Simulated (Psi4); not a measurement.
# ZnF2 (SMILES [F][Zn][F]): wB97M-V/def2-SVP (sweep point 1)

What is the vertical ionisation energy of ZnF2 at wB97M-V/def2-SVP (sweep point 1)? 

The results are computed with Psi4 1.11.

## (1) Starting point

The species is ZnF2 (3 atoms), meant as a singlet with charge 0. SMILES: `[F][Zn][F]`. The shape comes from GFN1-xTB, which is rough for such elements, and wasn't checked as a minimum.

Bond lengths: Zn1–F2 1.658 Å, Zn1–F3 1.656 Å. Angles: F2–Zn1–F3 178.9°.

## (2) A single-point energy at wB97M-V/def2-SVP (sweep point 1)

job.in reads:

```
memory 1600 MB

molecule {
  Zn    -0.009230    -0.005300    -0.000580
  F     -0.012290    -0.018300     1.657000
  F      0.021520     0.023590    -1.656420
  symmetry c1
}

set {
  basis def2-SVP
  puream true
  scf_type pk
  dft_radial_points 99
  dft_spherical_points 590
}

E = energy('wb97m-v')
```

Started as:

```
psi4 -i job.in -o job.out -n 1
```

job.out:

```text
[...]
  Running in c1 symmetry.
[...]
  Nuclear repulsion =  185.387666656451188
[...]
  Multiplicity = 1
[...]
  Nalpha       = 24
  Nbeta        = 24
[...]
    Number of basis functions: 59
[...]
   @RKS iter   1: -1976.98090086575917   -1.96230e+00   3.67343e-02 DIIS/ADIIS
[...]
   @RKS iter  10: -1978.55563170153823   -2.10730e-09   2.06299e-07 DIIS
[...]
    Orbital Energies [Eh]
    ---------------------
    Doubly Occupied:
       1A   -347.880965     2A    -42.544887     3A    -37.431511
       4A    -37.431510     5A    -37.427000     6A    -24.846207
       7A    -24.845964     8A     -5.043369     9A     -3.404098
      10A     -3.404097    11A     -3.403224    12A     -1.231756
      13A     -1.215152    14A     -0.678919    15A     -0.671009
      16A     -0.671005    17A     -0.655055    18A     -0.655055
      19A     -0.500209    20A     -0.495619    21A     -0.488873
      22A     -0.488826    23A     -0.453442    24A     -0.453438
[...]
  @RKS Final Energy: -1978.55563170153823
   => Energetics <=
    Nuclear Repulsion Energy =            185.3876666564511879
    One-Electron Energy =               -3130.5683109394453822
    Two-Electron Energy =                1038.5415218307950909
    DFT Exchange-Correlation Energy =     -72.1192433383733089
    Empirical Dispersion Energy =           0.0000000000000000
    VV10 Nonlocal Energy =                  0.2027340890343038
    Total Energy =                      -1978.5556317015382319
[...]
 Multipole Moments:
 ------------------------------------------------------------------------------------
     Multipole            Electronic (a.u.)      Nuclear  (a.u.)        Total (a.u.)
 ------------------------------------------------------------------------------------
 L = 1.  Multiply by 2.5417464519 to convert [e a0] to [Debye]
 Dipole X            :          0.0346230           -0.0032023            0.0314207
 Dipole Y            :         -0.0024254            0.0001745           -0.0022508
 Dipole Z            :          0.0000000           -0.0000000            0.0000000
 Magnitude           :                                                    0.0315012
[...]
```

Run time: 15 s. Hardware: 1 thread of Intel Xeon Platinum 8488C (Sapphire Rapids), shared host; peak memory 0.79 GiB.

## (3) The doublet cation, same level

input.dat reads:

```
memory 1600 mb

molecule mol {
  1 2
  Zn    -0.009230    -0.005300    -0.000580
  F     -0.012290    -0.018300     1.657000
  F      0.021520     0.023590    -1.656420
  units angstrom
  symmetry c1
}

set {
  reference            uks
  puream               true
  scf_type             pk
  dft_radial_points    99
  dft_spherical_points 590
  maxiter              150
}

energy_value, wavefunction = energy("wb97m-v/def2-SVP", return_wfn=True)
```

Started as:

```
psi4 input.dat output.dat -n 1
```

output.dat:

```text
[...]
  Running in c1 symmetry.
[...]
  Nuclear repulsion =  185.387666656451188
[...]
  Multiplicity = 2
[...]
  Nalpha       = 24
  Nbeta        = 23
[...]
    Number of basis functions: 59
[...]
   @UKS iter   1: -1976.39179639928238   -1.37320e+00   3.77350e-02 ADIIS/DIIS
[...]
   @UKS iter  13: -1978.06833404714075   -7.66593e-08   3.80417e-07 DIIS
[...]
   @S^2 Observed:                7.609771202E-01
[...]
    Orbital Energies [Eh]
    ---------------------
    Alpha Occupied:
       1A   -348.233357     2A    -42.897315     3A    -37.785949
       4A    -37.780759     5A    -37.779747     6A    -25.243076
       7A    -25.242217     8A     -5.394777     9A     -3.758643
      10A     -3.758307    11A     -3.748119    12A     -1.611628
      13A     -1.596130    14A     -1.036224    15A     -1.028722
      16A     -1.016831    17A     -0.998982    18A     -0.998848
      19A     -0.882341    20A     -0.866110    21A     -0.851480
      22A     -0.847535    23A     -0.841378    24A     -0.817535
    Alpha Virtual:
      25A     -0.246557    26A     -0.133125    27A     -0.125553
[...]
  @UKS Final Energy: -1978.06833404714075
   => Energetics <=
    Nuclear Repulsion Energy =            185.3876666564511879
    One-Electron Energy =               -3113.6295421569748214
    Two-Electron Energy =                1021.8207963312969468
    DFT Exchange-Correlation Energy =     -71.8470783564297477
    Empirical Dispersion Energy =           0.0000000000000000
    VV10 Nonlocal Energy =                  0.1998234785157704
    Total Energy =                      -1978.0683340471407519
[...]
 Multipole Moments:
 ------------------------------------------------------------------------------------
     Multipole            Electronic (a.u.)      Nuclear  (a.u.)        Total (a.u.)
 ------------------------------------------------------------------------------------
 L = 1.  Multiply by 2.5417464519 to convert [e a0] to [Debye]
 Dipole X            :          0.0301503           -0.0032023            0.0269480
 Dipole Y            :          0.0044986            0.0001745            0.0046731
 Dipole Z            :         -0.0000004           -0.0000000           -0.0000004
 Magnitude           :                                                    0.0273501
[...]
```

Wall time 21 s (1 thread of Intel Xeon Platinum 8488C (Sapphire Rapids), shared host); peak memory 0.8 GiB.

## (4) What came out

At wB97M-V/def2-SVP (sweep point 1):

| quantity | value |
| --- | --- |
| singlet ZnF2: total energy | -1978.55563 Eh |
| singlet ZnF2: dipole moment | 0.08 D |
| singlet ZnF2: HOMO energy | -12.34 eV |
| singlet ZnF2: LUMO energy | 0.40 eV |
| singlet ZnF2: HOMO–LUMO gap | 12.74 eV |
| doublet cation: total energy | -1978.06833 Eh |
| doublet cation: HOMO energy (highest over α and β) | -19.80 eV |
| doublet cation: LUMO energy (lowest over α and β) | -14.18 eV |
| doublet cation: ⟨S²⟩ | 0.761 |
| vertical ionisation energy (to the doublet cation) | 13.260 eV |

In words: The vertical ionisation energy comes to 13.26 eV (1279 kJ/mol). −ε(HOMO) before ionisation, 12.34 eV, is 0.92 eV below this ionisation energy.
